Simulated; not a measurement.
# AcBr2 (CdCl2 type): other levels of theory at one geometry

The task here is to estimate one member of a computed series from the others.

Method: DFT at several levels, plane waves, PAW.

2 further runs of the same task are left out: 2 that didn't finish.

### The structure to begin with

It takes space group R-3m (No. 166, trigonal). The conventional cell has a = 4.172 Å, b = 4.172 Å, c = 30.296 Å, α = 90.00°, β = 90.00°, γ = 120.00°. Ac (site symmetry -3m) is surrounded by 6 Br at 3.17 Å. Br (site symmetry 3m) has 3 Ac at 3.17 Å as nearest neighbours.

Structure file:

```
Ac Br
1.0
     2.08617    1.20445   10.09866
    -2.08617    1.20445   10.09866
     0.00000   -2.40890   10.09866
Ac Br
1 2
Direct
  0.00000 0.00000 0.00000
  0.26551 0.26551 0.26551
  0.73449 0.73449 0.73449
```

This cell comes from an earlier session at PBE: 50.750 Å³/atom at 0.02 GPa, on a 10×10×10 mesh, a metal on this mesh.

Levels to run: r²SCAN; PBEsol; LDA. Hardware: 2 threads of Intel Xeon Platinum 8259CL at 2.50GHz (Skylake/Cascade Lake), shared host.

The first run:

Input file input.yaml:

```yaml
crystal:
  lattice:
    - [2.0861704756, 1.2044510857, 10.09865988]
    - [-2.0861704756, 1.2044510857, 10.09865988]
    - [0.0, -2.4089021713, 10.09865988]
  atoms:
    - { symbol: Ac, position: [0.0, 0.0, 0.0] }
    - { symbol: Br, position: [0.265510277, 0.265510277, 0.265510277] }
    - { symbol: Br, position: [0.734489723, 0.734489723, 0.734489723] }
basis:
  ecutwfc: 600
  ecutrho_ratio: 5
kpoints:
  mp_grid: { grid: [10, 10, 10] }
hamiltonian:
  xc: r2scan
scf:
  occupations: { method: gaussian, width: 0.05 }
output:
  forces: true
  stress: true
  eigenvalues: true
  populations: true
  hubbard: { sites: [{ species: Ac, l: f }] }
  write_density: true
  write_potential: true
  elf: true
  volumetric_format: npy
```

Launch:

```console
> dft run input.yaml --threads 2 --pin off --max-ram 3072MiB --backend cpu --events-out ev --progress --plain --runs-dir out
```

Among the steps run: r²SCAN; PBEsol; LDA.

One of the session's tables, all rows but one given; the rest of the session is left out.

| level | pressure (GPa) |
| --- | --- |
| PBE | 0.0 |
| LDA | ? |
| PBEsol | -1.2 |
| r²SCAN | -0.1 |

Estimate the missing values for LDA.

As computed: pressure (GPa): -2.0. In the column «pressure (GPa)» it is the lowest.

The pressure runs from -2.0 GPa (LDA) to 0.0 GPa (PBE); a negative pressure means that level wants a smaller cell, a positive one a larger cell. Total energies of different levels have different zeros and can't be compared.

Caveats from the session: Warnings in the runs' records: xc potential rough in thin density.

Wall times with 3 atoms in the input: LDA single point, 35 s; PBEsol single point, 36 s; r2SCAN single point, 58 s; PBE single point, 1.8 min. They ran on 2 threads of Intel Xeon Platinum 8259CL (Skylake/Cascade Lake). Each time covers all that its run computed. The machines were shared, so the times are rough. The program was a development build.
